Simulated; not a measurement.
# CO2Pt− (doublet): energies up the ladder, part 2 of 2

Aim: energies up the ladder, for CO2Pt− (doublet), with the cost of each level. Charge -1. Spin multiplicity 2.

Gaussian bases. The steps go on from the part before.

### Step 6. Single point, r2SCAN-D4/def2-TZVPPD

File input.yaml:

```yaml
crystal:
  periodic: [false, false, false]
  atoms:
    - { symbol: O, position_ang: [0.68654689, -0.25071215, 2.91553793] }
    - { symbol: C, position_ang: [0.0228523, -0.44855974, 1.92427862] }
    - { symbol: O, position_ang: [-1.02604032, -1.0658525, 1.61991185] }
    - { symbol: Pt, position_ang: [0.23796113, 0.13488438, 0.09360159] }
magnetization:
  spin_polarized: true
  initial_magnetization: 1
total_charge: -1
basis:
  gaussian: { orbitals: def2-TZVPPD.json }
hamiltonian:
  xc: r2scan
  dispersion: d4
```

Run with:

```
$ dft run input.yaml --threads 4 --pin off --max-ram 10240MiB --backend cpu --events-out ev --progress --plain --runs-dir out
```

What it wrote:

```text
Warning: RAYON_NUM_THREADS=4 ignored (pool sized by the plan → 4); use --threads N
Engine: dft, x86_64-unknown-linux-gnu
Functional definition: r2SCAN
  parameter k0 = 0.174
  parameter k1 = 0.065
  parameter a1 = 4.9479
  exchange = r2scan_x(k0 = k0, k1 = k1, a1 = a1)
  correlation = r2scan_c
943 factors; their error is unknown
mean field evaluation 1: about -8379.4028 eV, gradient 2.5e1 eV
mean field evaluation 2: about -8344.0396 eV, gradient 8.9e1 eV
mean field evaluation 4: about -8381.3375 eV, gradient 6.8e0 eV
mean field evaluation 8: about -8381.5072 eV, gradient 2.3e-1 eV
mean field evaluation 16: about -8381.5055 eV, gradient 2.0e-3 eV
mean field evaluation 32: about -8381.2908 eV, gradient 1.6e0 eV
mean field -8381.50552780 eV, -308.0146469580 hartree, gradient 5.4e-6 eV, S^2 0.758408; 5 other end points of the search recorded, 0 dependent functions left out
reference -8381.50556150 eV, -308.0146481968 hartree; 21, 20 occupied and 155, 156 virtual orbitals, 943 factors
Total energy: -8381.52800563 eV, -308.0154730033 hartree
```

Wall time 16 s (4 threads of Intel Xeon at 2.50GHz (Skylake/Cascade Lake), shared host); peak memory 0.48 GiB.

### Step 7. Single point, B3LYP-D4/def2-TZVPPD

Changes to input.yaml since step 6:

```diff
@@ -14,3 +14,3 @@
 hamiltonian:
-  xc: r2scan
+  xc: { name: B3LYP }
   dispersion: d4
```

Run with:

```
$ dft run input.yaml --threads 4 --pin off --max-ram 10240MiB --backend cpu --events-out ev --progress --plain --runs-dir out
```

What it wrote:

```text
Warning: RAYON_NUM_THREADS=4 ignored (pool sized by the plan → 4); use --threads N
[... 1 set-up line as earlier in the session ...]
Functional definition: B3LYP
  parameter a0 = 0.2
  parameter ax = 0.72
  parameter ac = 0.81
  exchange = (1 - a0 - ax)*slater_x + ax*b88_x + a0*exact_x
  correlation = (1 - ac)*vwn_rpa_c + ac*lyp_c
951 factors; their error is unknown
mean field evaluation 1: about -8381.5223 eV, gradient 2.4e1 eV
mean field evaluation 2: about -8369.7814 eV, gradient 6.1e1 eV
mean field evaluation 4: about -8383.3792 eV, gradient 4.2e0 eV
mean field evaluation 8: about -8383.4439 eV, gradient 9.8e-2 eV
mean field evaluation 16: about -8383.4877 eV, gradient 1.7e-3 eV
mean field evaluation 32: about -8383.3064 eV, gradient 1.3e0 eV
mean field -8383.48774074 eV, -308.0874919402 hartree, gradient 2.1e-5 eV, S^2 0.754886; 6 other end points of the search recorded, 0 dependent functions left out
reference -8383.48796832 eV, -308.0875003034 hartree; 21, 20 occupied and 155, 156 virtual orbitals, 951 factors
Total energy: -8383.66747505 eV, -308.0940970543 hartree
```

Wall time 12 s (4 threads of Intel Xeon at 2.50GHz (Skylake/Cascade Lake), shared host); peak memory 0.46 GiB.

### Step 8. Single point, wB97M-V/def2-TZVPPD

Changes to input.yaml since step 7:

```diff
@@ -14,3 +14,2 @@
 hamiltonian:
-  xc: { name: B3LYP }
-  dispersion: d4
+  xc: { name: wB97M-V }
```

Run with:

```
$ dft run input.yaml --threads 4 --pin off --max-ram 10240MiB --backend cpu --events-out ev --progress --plain --runs-dir out
```

What it wrote, shortened:

```text
Warning: RAYON_NUM_THREADS=4 ignored (pool sized by the plan → 4); use --threads N
[...]
Functional definition: wB97M-V
[...]
  gx(w, u) = 1 - cx + cx01*u + cx10*w
  gss(w, u) = css00 + css04*u^4 + css10*w + css20*w^2 + css43*w^4*u^3
  gos(w, u) = cos00 + cos10*w + (cos20 + cos21*u)*w^2 + (cos60 + cos61*u)*w^6
[...]
      + integral(e_c_pw_mod_opposite_spin*gos(b97_w_opposite, b97_u_opposite)) + vv10(b, c)
946 factors; their error is unknown
220 factors; integrals over basis functions are off by at most 9.1e-5 eV
[...]
mean field -8378.15966835 eV, -307.8916888913 hartree, gradient 5.4e-5 eV, S^2 0.755568; 6 other end points of the search recorded, 0 dependent functions left out
reference -8378.15972433 eV, -307.8916909486 hartree; 21, 20 occupied and 155, 156 virtual orbitals, 946 factors
Total energy: -8378.15972433 eV, -307.8916909486 hartree
```

Run time: 58 s. Hardware: 4 threads of Intel Xeon at 2.50GHz (Skylake/Cascade Lake), shared host; peak memory 0.87 GiB.

### Step 9. Single point, B2PLYP/def2-TZVPPD

Changes to input.yaml since step 8:

```diff
@@ -14,2 +14,2 @@
 hamiltonian:
-  xc: { name: wB97M-V }
+  xc: { name: B2PLYP }
```

Run with:

```
$ dft run input.yaml --threads 4 --pin off --max-ram 10240MiB --backend cpu --events-out ev --progress --plain --runs-dir out
```

What it wrote, shortened:

```text
Warning: RAYON_NUM_THREADS=4 ignored (pool sized by the plan → 4); use --threads N
[...]
Functional definition: B2PLYP
[...]
1142 factors; integrals over basis functions are off by at most 7.5e-4 eV
[...]
mean field -8363.96969942 eV, -307.3702171515 hartree, gradient 5.5e-6 eV, S^2 0.764053; 6 other end points of the search recorded, 0 dependent functions left out
3 core orbitals not correlated: weight in the atoms' cores, before any rotation towards them, 1.000 or more for the frozen orbitals, at most 0.000 for the correlated occupied ones
reference -8363.96984266 eV, -307.3702224153 hartree; 18, 17 occupied and 155, 156 virtual orbitals, 1142 factors
second order -41.88326417 eV of doubles, -0.00000000 eV of singles
Total energy: -8375.27832398 eV, -307.7858014389 hartree
```

Run time: 22 s. Hardware: 4 threads of Intel Xeon at 2.50GHz (Skylake/Cascade Lake), shared host; peak memory 0.5 GiB.

### Step 10. Single point, LDA/def2-TZVPPD

Changes to input.yaml since step 9:

```diff
@@ -14,2 +14,2 @@
 hamiltonian:
-  xc: { name: B2PLYP }
+  xc: lda
```

Run with:

```
$ dft run input.yaml --threads 4 --pin off --max-ram 10240MiB --backend cpu --events-out ev --progress --plain --runs-dir out
```

What it wrote:

```text
Warning: RAYON_NUM_THREADS=4 ignored (pool sized by the plan → 4); use --threads N
[... 1 set-up line as earlier in the session ...]
Functional definition: SPW92
  exchange = slater_x
  correlation = pw_c
943 factors; their error is unknown
mean field evaluation 1: about -8336.6687 eV, gradient 3.1e1 eV
mean field evaluation 2: about -8261.1158 eV, gradient 1.2e2 eV
mean field evaluation 4: about -8339.1311 eV, gradient 1.7e1 eV
mean field evaluation 8: about -8340.1966 eV, gradient 2.7e-1 eV
mean field evaluation 16: about -8340.1909 eV, gradient 8.0e-4 eV
mean field evaluation 32: about -8339.1526 eV, gradient 6.3e-1 eV
mean field -8340.19085797 eV, -306.4963608460 hartree, gradient 4.6e-5 eV, S^2 0.752452; 6 other end points of the search recorded, 0 dependent functions left out
reference -8340.19090520 eV, -306.4963625816 hartree; 21, 20 occupied and 155, 156 virtual orbitals, 943 factors
Total energy: -8340.19090520 eV, -306.4963625816 hartree
```

It took 7.8 s on 4 threads of Intel Xeon at 2.50GHz (Skylake/Cascade Lake), shared host; peak memory 0.33 GiB.

### Step 11. Single point, PBE0-D4/def2-SVPD

Changes to input.yaml since step 10:

```diff
@@ -12,4 +12,5 @@
 basis:
-  gaussian: { orbitals: def2-TZVPPD.json }
+  gaussian: { orbitals: def2-SVPD }
 hamiltonian:
-  xc: lda
+  xc: pbe0
+  dispersion: d4
```

Run with:

```
$ dft run input.yaml --threads 4 --pin off --max-ram 10240MiB --backend cpu --events-out ev --progress --plain --runs-dir out
```

What it wrote:

```text
Warning: RAYON_NUM_THREADS=4 ignored (pool sized by the plan → 4); use --threads N
[... 2 set-up lines as earlier in the session ...]
  parameter a = 0.25
[... 2 set-up lines as earlier in the session ...]
  exchange = (1 - a)*pbe_x(kappa = kappa, mu = beta*pi^2/3) + a*exact_x
[... 1 set-up line as earlier in the session ...]
882 factors; their error is unknown
mean field evaluation 1: about -8368.8071 eV, gradient 2.2e1 eV
mean field evaluation 2: about -8364.7213 eV, gradient 4.1e1 eV
mean field evaluation 4: about -8370.4620 eV, gradient 2.5e0 eV
mean field evaluation 8: about -8370.4947 eV, gradient 1.1e-1 eV
mean field evaluation 16: about -8370.5953 eV, gradient 3.0e-3 eV
mean field evaluation 32: about -8369.8370 eV, gradient 5.3e0 eV
mean field -8370.59528187 eV, -307.6137028153 hartree, gradient 2.9e-5 eV, S^2 0.756691; 4 other end points of the search recorded, 0 dependent functions left out
reference -8370.59530817 eV, -307.6137037818 hartree; 21, 20 occupied and 80, 81 virtual orbitals, 882 factors
Total energy: -8370.68498414 eV, -307.6169993131 hartree
```

It took 4.9 s on 4 threads of Intel Xeon at 2.50GHz (Skylake/Cascade Lake), shared host; peak memory 0.23 GiB.

### Step 12. Single point, PBE-D4/def2-SVPD

Changes to input.yaml since step 11:

```diff
@@ -14,3 +14,3 @@
 hamiltonian:
-  xc: pbe0
+  xc: pbe
   dispersion: d4
```

Run with:

```
$ dft run input.yaml --threads 4 --pin off --max-ram 10240MiB --backend cpu --events-out ev --progress --plain --runs-dir out
```

What it wrote, shortened:

```text
Warning: RAYON_NUM_THREADS=4 ignored (pool sized by the plan → 4); use --threads N
[... 6 set-up lines as earlier in the session ...]
877 factors; their error is unknown
mean field evaluation 1: about -8370.5178 eV, gradient 2.5e1 eV
mean field evaluation 2: about -8325.5613 eV, gradient 9.8e1 eV
mean field evaluation 4: about -8372.7102 eV, gradient 6.4e0 eV
mean field evaluation 8: about -8372.8816 eV, gradient 2.5e-1 eV
mean field evaluation 16: about -8372.8242 eV, gradient 4.3e-4 eV
mean field evaluation 32: about -8372.3704 eV, gradient 3.0e0 eV
mean field -8372.82420991 eV, -307.6956144102 hartree, gradient 3.9e-5 eV, S^2 0.753400; 4 other end points of the search recorded, 0 dependent functions left out
reference -8372.82424407 eV, -307.6956156656 hartree; 21, 20 occupied and 80, 81 virtual orbitals, 877 factors
Total energy: -8372.93238897 eV, -307.6995899173 hartree
```

It took 5.3 s on 4 threads of Intel Xeon at 2.50GHz (Skylake/Cascade Lake), shared host; peak memory 0.24 GiB.

### Step 13. Geometries side by side

```csv
level,O1–C2 (Å),C2–O3 (Å),C2–Pt4 (Å),rotational constants (MHz),highest frequency (cm⁻¹),CPU time
PBE0-D4/def2-TZVPPD,1.2092,1.2545,1.9334,"13297, 2728.3, 2263.8",1819,4.2 min
```

Constants are for the commonest isotopes at the equilibrium geometry; times are CPU times of the relaxations.

### Step 14. Total energies

```csv
level,energy (eV),CPU time
PBE-D4/def2-TZVPPD,-8378.8089,31 s
r2SCAN-D4/def2-TZVPPD,-8381.5280,55 s
B3LYP-D4/def2-TZVPPD,-8383.6675,43 s
wB97M-V/def2-TZVPPD,-8378.1597,3.7 min
B2PLYP/def2-TZVPPD,-8375.2783,76 s
LDA/def2-TZVPPD,-8340.1909,19 s
PBE0-D4/def2-SVPD,-8370.6850,15 s
PBE-D4/def2-SVPD,-8372.9324,16 s
```

### Step 15. Summary of results

This closing draws on all 2 parts.

```
                          quantity             value
      O1–C2 at PBE0-D4/def2-TZVPPD           1.209 Å
      C2–O3 at PBE0-D4/def2-TZVPPD           1.255 Å
     C2–Pt4 at PBE0-D4/def2-TZVPPD           1.933 Å
frequencies at PBE0-D4/def2-TZVPPD  238 to 1819 cm⁻¹
        energy at PBE-D4/def2-SVPD      -8372.932 eV
```

In words: No mode is imaginary, so the geometry is a minimum. These totals serve in differences with atoms or fragments at the same level; alone they don't rank the methods. Heavy atoms carry effective core potentials in def2 sets, and spin-orbit coupling is left out.
